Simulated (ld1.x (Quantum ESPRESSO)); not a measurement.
**Pseudopotential generation for osmium: TM, PBEsol**

Task: generate the file, and judge it by its errors in other configurations, its logarithmic derivatives, its ghosts and its cutoff.

Method: ld1.x (Quantum ESPRESSO) 7.5, PBEsol, scalar-relativistic.

## 1. Settings

Typed settings, in words:

```json
{
  "element": "osmium (Os, Z = 76)",
  "type": "norm-conserving Troullier–Martins (Kleinman–Bylander form)",
  "frozen core": "[Xe] 4f14",
  "valence charge": "8",
  "reference configuration": "5d6 6s2 6p0",
  "partial waves": "6s (bound): rc 2.70 bohr; 6p (bound, empty): rc 2.75 bohr; 5d (bound): rc 2.10 bohr",
  "local potential": "all-electron potential smoothed inside 1.95 bohr (lloc = -1)",
  "core correction": "not asked for"
}
```

The outer shells as boxes (Hund's rule for the drawing; the calculation is spin-unpolarised):

```
[Xe] core
4f [↑↓][↑↓][↑↓][↑↓][↑↓][↑↓][↑↓]
5d [↑↓][↑ ][↑ ][↑ ][↑ ]
6s [↑↓]
6p [  ][  ][  ]
```

## 2. The generation run

Os.in reads:

```
 &input
   title='Os', zed=76., rel=1, dft='PBESOL', iswitch=3,
   config='[Xe] 4f14 5d6 6s2 6p0',
   nld=3, rlderiv=3.00, eminld=-2.0, emaxld=5.0, deld=0.02
 /
 &inputp
   pseudotype=2, tm=.true., lloc=-1, rcloc=1.95,
   nlcc=.false.,
   file_pseudopw='Os.UPF', file_wfcaegen='ae.wfc', file_wfcncgen='nc.wfc', file_beta='beta', file_chi='chi'
 /
3
6S  1  0   2.00   0.00  2.70  2.70  0.0
6P  2  1   0.00   0.00  2.75  2.75  0.0
5D  3  2   6.00   0.00  2.10  2.10  0.0
 &test
   configts(1)='5d6 6s2 6p0'
 /
```

Launch:

```bash
ld1.x < Os.in > Os.out
```

What the program wrote to Os.out (without the banner and most projector matrices):

```text
     Program LD1 v.7.5
     --------------------------- All-electron run ----------------------------

     Os
     scalar relativistic calculation

     atomic number is 76.00
     dft =PBESOL   lsd =0 sic =0 latt =0  beta=0.20 tr2=1.0E-14
     Exchange-correlation= PBESOL
                           (   1   4  10   8   0   0   0)
     mesh =1275 r(mesh) =  98.91557 a.u. xmin = -7.00 dx = 0.01250
     1 Ry =  13.60569312 eV, c = 137.03599908

     n l     nl                  e(Ry)          e(Ha)          e(eV)
     1 0     1S 1( 2.00)     -5428.1758     -2714.0879    -73854.0935
     2 0     2S 1( 2.00)      -945.3856      -472.6928    -12862.6268
     2 1     2P 1( 6.00)      -823.2099      -411.6050    -11200.3415
     3 0     3S 1( 2.00)      -219.9895      -109.9948     -2993.1102
     3 1     3P 1( 6.00)      -184.1242       -92.0621     -2505.1369
     4 0     4S 1( 2.00)       -46.4009       -23.2004      -631.3158
     4 1     4P 1( 6.00)       -34.6380       -17.3190      -471.2743
     3 2     3D 1(10.00)      -144.0654       -72.0327     -1960.1092
     5 0     5S 1( 2.00)        -6.7323        -3.3662       -91.5981
     5 1     5P 1( 6.00)        -3.7382        -1.8691       -50.8611
     4 2     4D 1(10.00)       -20.0430       -10.0215      -272.6991
     4 3     4F 1(14.00)        -3.8235        -1.9118       -52.0217
     5 2     5D 1( 6.00)        -0.4620        -0.2310        -6.2855
     6 0     6S 1( 2.00)        -0.4548        -0.2274        -6.1873
     6 1     6P 1( 0.00)        -0.0906        -0.0453        -1.2329

     final scf error:  2.9E-16 reached in  29 iterations

     Etot =  -34497.821360 Ry,  -17248.910680 Ha, -469366.770842 eV

     Ekin =   38242.691081 Ry,   19121.345541 Ha,  520318.319048 eV
     Encl =  -85517.352213 Ry,  -42758.676107 Ha,-1163522.850902 eV
     Eh   =   13443.271206 Ry,    6721.635603 Ha,  182905.022594 eV
     Exc  =    -666.431434 Ry,    -333.215717 Ha,   -9067.261582 eV

     normalization and overlap integrals

     s(1S/1S) =  1.000000  <r> =   0.0177  <r2> =    0.0004  r(max) =   0.0110
     s(2S/2S) =  1.000000  <r> =   0.0749  <r2> =    0.0066  r(max) =   0.0636
     s(2P/2P) =  1.000000  <r> =   0.0673  <r2> =    0.0055  r(max) =   0.0520
     s(3S/3S) =  1.000000  <r> =   0.1939  <r2> =    0.0430  r(max) =   0.1794
     s(3P/3P) =  1.000000  <r> =   0.1946  <r2> =    0.0439  r(max) =   0.1772
     s(4S/4S) =  1.000000  <r> =   0.4319  <r2> =    0.2106  r(max) =   0.4042
     s(4P/4P) =  1.000000  <r> =   0.4596  <r2> =    0.2402  r(max) =   0.4250
     s(3D/3D) =  1.000000  <r> =   0.1762  <r2> =    0.0364  r(max) =   0.1450
     s(5S/5S) =  1.000000  <r> =   1.0056  <r2> =    1.1355  r(max) =   0.9110
     s(5P/5P) =  1.000000  <r> =   1.1694  <r2> =    1.5497  r(max) =   1.0323
     s(4D/4D) =  1.000000  <r> =   0.4891  <r2> =    0.2769  r(max) =   0.4357
     s(4F/4F) =  1.000000  <r> =   0.5566  <r2> =    0.3823  r(max) =   0.4042
     s(5D/5D) =  1.000000  <r> =   1.8164  <r2> =    3.9945  r(max) =   1.3590
     s(6S/6S) =  1.000000  <r> =   2.9655  <r2> =   10.0668  r(max) =   2.4763
     s(6P/6P) =  1.000000  <r> =   4.6432  <r2> =   25.6773  r(max) =   3.5140

     ------------------------ End of All-electron run ------------------------

     --------------------- Generating NC pseudopotential ---------------------

      Generating local potential from pseudized AE potential:
      Matching radius rcloc =   1.9500

      Local pseudo, rcloc= 1.953 Estimated cut-off energy=     6.62 Ry

      Wfc   6S  rcut= 2.703  Using Troullier-Martins method

      Wfc   6P  rcut= 2.771  Using Troullier-Martins method

      Wfc   5D  rcut= 2.105  Using Troullier-Martins method

     ------------------- End of pseudopotential generation -------------------

     [... the all-electron block is printed once more ...]


     Computing logarithmic derivative in   3.00578
     Message from routine run_pseudo:
     Warning: convergence not achieved
     Computing logarithmic derivative in   3.00578
     Computing the partial wave expansion
     R is outside the sphere for l=    0 j= 0.00
     R is outside the sphere for l=    1 j= 0.00
     R is outside the sphere for l=    2 j= 0.00

     ---------------------- Testing the pseudopotential ----------------------

     Os
     scalar relativistic calculation

     atomic number is 76.00   valence charge is  8.00
     dft =PBESOL   lsd =0 sic =0 latt =0  beta=0.20 tr2=1.0E-14
     mesh =1275 r(mesh) =  98.91557 xmin = -7.00 dx = 0.01250

     n l     nl             e AE (Ry)        e PS (Ry)    De AE-PS (Ry)
     3 2     5D   1( 6.00)       -0.46198       -0.46198        0.00000
     1 0     6S   1( 2.00)       -0.45476       -0.45476        0.00000
     2 1     6P   1( 0.00)       -0.09062       -0.09062       -0.00000

     eps = 2.8E-12  iter =201

     Etot =  -34497.821360 Ry,  -17248.910680 Ha, -469366.770842 eV
     Etotps =   -29.812964 Ry,     -14.906482 Ha,    -405.626034 eV

     Ekin =      24.055373 Ry,      12.027687 Ha,     327.290025 eV
     Encl =     -74.297302 Ry,     -37.148651 Ha,   -1010.866293 eV
     Ehrt =      27.820854 Ry,      13.910427 Ha,     378.521999 eV
     Ecxc =      -5.573352 Ry,      -2.786676 Ha,     -75.829321 eV
     Epseu=      -1.818536 Ry,      -0.909268 Ha,     -24.742444 eV

     ---------------------- End of pseudopotential test ----------------------
```

Run time: 2.5 s. Hardware: 1 thread of Neoverse-V2, shared host. (Generation and the later configuration tests together.)

All-electron and pseudo partial waves u(r) = r·R(r), from the program's wave files:

```tsv
r (bohr)	6p AE	6p PS	6s AE	6s PS
0.138	-0.0815	0.0014	-0.1360	0.0149
0.275	0.0740	0.0054	0.1398	0.0306
0.413	0.1035	0.0122	0.1400	0.0483
0.550	-0.0135	0.0216	-0.0981	0.0688
0.688	-0.1302	0.0338	-0.2728	0.0936
0.825	-0.1909	0.0487	-0.3094	0.1235
0.963	-0.1960	0.0664	-0.2395	0.1602
1.100	-0.1611	0.0867	-0.1121	0.2040
1.238	-0.1020	0.1101	0.0366	0.2561
1.375	-0.0322	0.1361	0.1807	0.3149
1.513	0.0410	0.1651	0.3095	0.3792
1.650	0.1113	0.1966	0.4161	0.4447
1.788	0.1771	0.2308	0.5011	0.5078
1.925	0.2358	0.2664	0.5644	0.5628
2.062	0.2877	0.3028	0.6093	0.6063
2.200	0.3329	0.3390	0.6383	0.6366
2.338	0.3714	0.3732	0.6540	0.6534
2.475	0.4035	0.4038	0.6586	0.6585
2.613	0.4300	0.4301	0.6543	0.6543
2.750	0.4513	0.4513	0.6430	0.6430
2.888	0.4680	0.4680	0.6263	0.6263
3.025	0.4805	0.4805	0.6056	0.6056
3.162	0.4893	0.4893	0.5818	0.5818
3.300	0.4949	0.4949	0.5558	0.5558
3.438	0.4975	0.4975	0.5285	0.5285
3.575	0.4977	0.4977	0.5006	0.5006
```

[end of part 1 of 2]
